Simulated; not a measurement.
**Ta2Ag: what a guessed cell relaxes into**

Where does this trial cell of Ta2Ag go when cell and atoms are let free?

Program: an electronic-structure code. Level of theory: DFT PBE, scalar-relativistic, plane waves, PAW. These are calculated values, not measurements.

## 1. The starting structure

The structure is cubic, space group F-43m (No. 216). Conventional cell: a = 5.844 Å, b = 5.844 Å, c = 5.844 Å, α = 90.00°, β = 90.00°, γ = 90.00°. Ta (site symmetry -43m) is surrounded by 4 Ta at 2.53 Å and 4 Ag at 2.53 Å. Around Ta (site symmetry -43m) lie 4 Ta at 2.53 Å. Ag (site symmetry -43m) has 4 Ta at 2.53 Å as nearest neighbours.

Coordinates:

```cif
data_structure
_symmetry_space_group_name_H-M 'F-43m'
_symmetry_Int_Tables_number 216
_cell_length_a 5.8441
_cell_length_b 5.8441
_cell_length_c 5.8441
_cell_angle_alpha 90.000
_cell_angle_beta 90.000
_cell_angle_gamma 90.000
_cell_volume 199.60
loop_
_atom_site_label
_atom_site_type_symbol
_atom_site_symmetry_multiplicity
_atom_site_Wyckoff_symbol
_atom_site_fract_x
_atom_site_fract_y
_atom_site_fract_z
_atom_site_occupancy
Ta1 Ta 4 d 0.25000 0.25000 0.75000 1
Ta2 Ta 4 b 0.50000 0.00000 0.00000 1
Ag1 Ag 4 a 0.00000 0.00000 0.00000 1
```

The cell is invented: species swapped into a database cell of Cu2Se (F-43m, No. 216), with Ta on the Cu sites and Ag on the Se sites. Its size is a rough estimate.

## 2. Probe: one point on a coarse mesh

input.yaml

```yaml
crystal:
  lattice:
    - [0.0, 2.92205616, 2.92205616]
    - [2.92205616, 0.0, 2.92205616]
    - [2.92205616, 2.92205616, 0.0]
  atoms:
    - { symbol: Ta, position: [0.25, 0.25, 0.25] }
    - { symbol: Ta, position: [0.5, 0.5, 0.5] }
    - { symbol: Ag, position: [0.0, 0.0, 0.0] }
basis:
  ecutwfc: 420
kpoints:
  mp_grid: { grid: [6, 6, 6] }
hamiltonian:
  xc: pbe
scf:
  occupations: { method: gaussian, width: 0.1 }
  lower_state_search: "off"
output:
  forces: true
  stress: true
  eigenvalues: true
```

The run is started by

```bash
dft run input.yaml --threads 1 --pin off --max-ram 2560MiB --backend cpu --events-out ev --progress --plain --runs-dir out
```

The log of the run (excerpt; [...] marks lines left out):

```text
Warning: RAYON_NUM_THREADS=1 ignored (pool sized by the plan → 1); use --threads N
[...]
Pseudopotentials: kind: paw
Pseudopotential: Ta, paw, valence charge 13, recommended cutoff 420 eV (normal), Ta.paw
Pseudopotential: Ag, paw, valence charge 19, recommended cutoff 420 eV (normal), Ag.paw
Functional definition: PBE
[...]
Crystal: 3 atoms, lattice volume = 49.899 Å³
Basis set: ecut = 420 eV, 941 PW (Γ), exchange–correlation on 60×60×60 points (8 copies of the dense FFT grid, shifted against one another)
Bands: 27, of which v1, the nominal top of the filled ones, is band 23 counted from 1 (22 counted from 0)
Symmetry: 24 space group operations
Space group: F-43m (ITA 216), of the structure as read, at distance tolerance 3.7e-5 Å
[...]
SCF iter   7: F=-27448.938156 eV  HF=-27448.938156 eV  |F-HF|=2.54e-8  |Δ(HF+E_count)|=   3.54e-7  Δρ=1.15e-5  dr2=6.42e-8  ethr=2.22e-10  ⟨swp⟩=4.3  Hψ=1889  notcnv=0
[...]
SCF converged after 7 iterations
Free energy (F): -27448.938156 eV
[...]
E sigma→0 (E₀):  -27448.924778 eV
Entropy (-TS):   -0.026755 eV (-8.918 meV/atom)
Fermi energy:    19.886066 eV
[...]
--- Forces (eV/Å), atoms counted from 1 ---
  atom   1  Ta    -0.00000000     0.00000000    -0.00000000
  atom   2  Ta     0.00000000    -0.00000000     0.00000000
  atom   3  Ag     0.00000000    -0.00000000     0.00000000
[...]
--- Stress (GPa, compression-positive) ---
       55.464461      -0.000000       0.000000
       -0.000000      55.464461      -0.000000
        0.000000      -0.000000      55.464461
  P = ⅓ Tr σ = 55.4645 GPa (554.645 kbar)
--- Band table (eV; the first three rows and the last of 16) ---
[...]
```

Run time: 2.2 s. Hardware: 1 thread of Arm Neoverse V1, shared host; peak memory 0.31 GiB.

The probe gives pressure 55.5 GPa, largest force 0.00 eV/Å, gap on this mesh none (metal). A cheap, loose relaxation comes first.

(Part 1 of 3 ends here.)
